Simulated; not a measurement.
This script for a ladder of basis sets of H6InP, SMILES [PH3+][InH3-] with the program's Python interface holds a mistake.

`basis_h6inp.py`:
```python
# -*- coding: utf-8 -*-
"""Basis-set convergence for H6InP."""

import warnings

import dft as az

warnings.simplefilter("ignore", az.DeckWarning)

molecule = (
    az.Crystal.molecule()
    .atom("P", [-0.6209, 0.0313, -1.0978])
    .atom("In", [0.5995, -0.0851, 1.0168])
    .atom("H", [-1.8862, 0.8079, -0.9074])
    .atom("H", [-0.9165, -1.2073, -1.5642])
    .atom("H", [0.1183, 0.7228, -2.0953])
    .atom("H", [-0.3019, 0.7946, 2.3232])
    .atom("H", [2.2549, 0.683, 0.8077])
    .atom("H", [0.845, -1.8042, 1.4612])
)

calculation = molecule.calculation().functional("PBE0")

energies = {}
for basis in ["def2-SVP", "def2-SVPD", "def2-TZVP", "def2-TZVPP"]:
    r = calculation.basis(gaussian=basis).run().report()
    size = r["n_frozen"] + r["n_occupied"][0] + r["n_virtual"][0]
    energies[basis] = (r["reference_energy_ev"] / 27.211386246, r["free_energy_ev"] / 27.211386246)
    print(f"{basis:14s} {size:4d} orbitals  reference {energies[basis][0]:14.6f} Ha  total {energies[basis][1]:14.6f} Ha")

last = energies["def2-TZVPP"][1]
for basis, (_, total) in energies.items():
    print(f"{basis:14s} lies {27.211386 * (total - last):9.4f} eV above def2-TZVPP")
```

```console
$ python basis_h6inp.py
Traceback (most recent call last):
  File "basis_h6inp.py", line 26, in <module>
    r = calculation.basis(gaussian=basis).run().report()
TypeError: 'dict' object is not callable
$ echo $?
1
```

Why does it end like this?

The fault: report is a dict, not a method. Mended:

```diff
--- before
+++ after
@@ -25,3 +25,3 @@
 for basis in ["def2-SVP", "def2-SVPD", "def2-TZVP", "def2-TZVPP"]:
-    r = calculation.basis(gaussian=basis).run().report()
+    r = calculation.basis(gaussian=basis).run().report
     size = r["n_frozen"] + r["n_occupied"][0] + r["n_virtual"][0]
```

The mended script runs so:

```console
$ python basis_h6inp.py
def2-SVP         74 orbitals  reference    -534.756066 Ha  total    -534.756066 Ha
def2-SVPD       104 orbitals  reference    -534.761014 Ha  total    -534.761014 Ha
def2-TZVP       123 orbitals  reference    -534.886891 Ha  total    -534.886891 Ha
def2-TZVPP      176 orbitals  reference    -534.888100 Ha  total    -534.888100 Ha
def2-SVP       lies    3.5928 eV above def2-TZVPP
def2-SVPD      lies    3.4582 eV above def2-TZVPP
def2-TZVP      lies    0.0329 eV above def2-TZVPP
def2-TZVPP     lies    0.0000 eV above def2-TZVPP
```

Reading the output:
- The drop along the ladder measures the basis error, and is no property of the molecule.
- The geometry is a force-field or estimated start, not a minimum of this method, and the last set is no limit. Much of the fall in a total is atomic energy, which cancels in bond and reaction energies.
- def2 sets replace the cores of elements past krypton by effective core potentials.
- Hardware and time: 10 s on 1 thread of Arm Neoverse V2, with other jobs on the host, peak memory 0.33 GiB.
